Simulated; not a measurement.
# C2H5FLiSSi: the cost of one run

Method: RKS B3LYP-D4/def2-SVP; program: unnamed code.

**1. The starting structure**

SMILES `FC=C([SiH3])S`, 10 atoms, charge 0, spin multiplicity 1.

Atoms are counted from 1 here; the program's logs count them from 0.

Bond lengths: F1–C2 1.354 Å, C2–C3 1.349 Å, C2–H6 1.104 Å, C3–Si4 1.897 Å, C3–S5 1.770 Å, Si4–H7 1.503 Å, Si4–H8 1.502 Å, Si4–H9 1.502 Å, S5–H10 1.368 Å. Angles: F1–C2–C3 120.4°, F1–C2–H6 112.2°, C3–C2–H6 127.4°, C2–C3–Si4 119.2°, C2–C3–S5 124.7°, Si4–C3–S5 116.1°, C3–Si4–H7 107.6°, C3–Si4–H8 110.4°, C3–Si4–H9 110.3°, H7–Si4–H8 109.5°, H7–Si4–H9 109.6°, H8–Si4–H9 109.4°, C3–S5–H10 97.8°.

As a file:

```xyz
10
C2H5FSSi
F    -1.8932   -0.0135    1.0431
C    -0.9707    0.8581    0.5723
C     0.1378    0.4087   -0.0512
Si    0.3889   -1.4597   -0.2596
S     1.4103    1.4440   -0.7146
H    -1.2521    1.9080    0.7643
H     1.7155   -1.6677   -0.9347
H    -0.7037   -2.0423   -1.1103
H     0.3934   -2.1376    1.0805
H     0.8570    2.6510   -0.3869
```

This geometry comes from a loose relaxation at PBE in a small basis, which is not shown.

**4. Setting up the map**

The probe is moved over the molecule's main plane (x and y are the axes of that plane, centred on the molecule).

First coordinate, x of the probe's Li atom: 9 values from −4.64 Å. Second coordinate, y of the probe's Li atom: 11 values from −5.80 Å.

Nothing else is relaxed (molecule and probe rigid). Energies count from molecule and probe far apart, each relaxed in its own basis (no counterpoise correction). Points are written as (first, second).

The probe Li+ moves over a plane: the molecule's main plane. The molecule is turned into the frame of its main axes, as the inputs below show.

(The set-up runs are not shown.)

**5. Grid point (1.16 Å, 3.48 Å)**

Input file input.yaml:

```yaml
crystal:
  periodic: [false, false, false]
  atoms:
    - { symbol: F, position_ang: [1.936045, 0.245777, -3.7e-05] }
    - { symbol: C, position_ang: [0.71426, 0.815335, 3.3e-05] }
    - { symbol: C, position_ang: [-0.388247, 0.058307, 3.5e-05] }
    - { symbol: Si, position_ang: [-0.223964, -1.828446, -1.0e-06] }
    - { symbol: S, position_ang: [-2.038095, 0.709027, -3.0e-05] }
    - { symbol: H, position_ang: [0.7689, 1.908838, -6.8e-05] }
    - { symbol: H, position_ang: [-1.59866, -2.401672, 0.000383] }
    - { symbol: H, position_ang: [0.505546, -2.282419, 1.215491] }
    - { symbol: H, position_ang: [0.504821, -2.282461, -1.215915] }
    - { symbol: H, position_ang: [-1.721354, 2.027998, -4.2e-05] }
    - { symbol: Li, position_ang: [1.16, 3.48, 0.0] }
total_charge: 1
basis:
  gaussian: { orbitals: def2-SVP }
hamiltonian:
  xc: { name: B3LYP }
  dispersion: d4
output:
  forces: true
```

The run is started by

```sh
$ dft run input.yaml --threads 1 --pin off --max-ram 2560MiB --backend cpu --events-out ev --progress --plain --runs-dir out
```

**Question.** How long does this run take on 1 thread of Arm Neoverse V1, shared host, and how much memory does it need?

About 7.1 s, with a peak of 0.24 GiB.
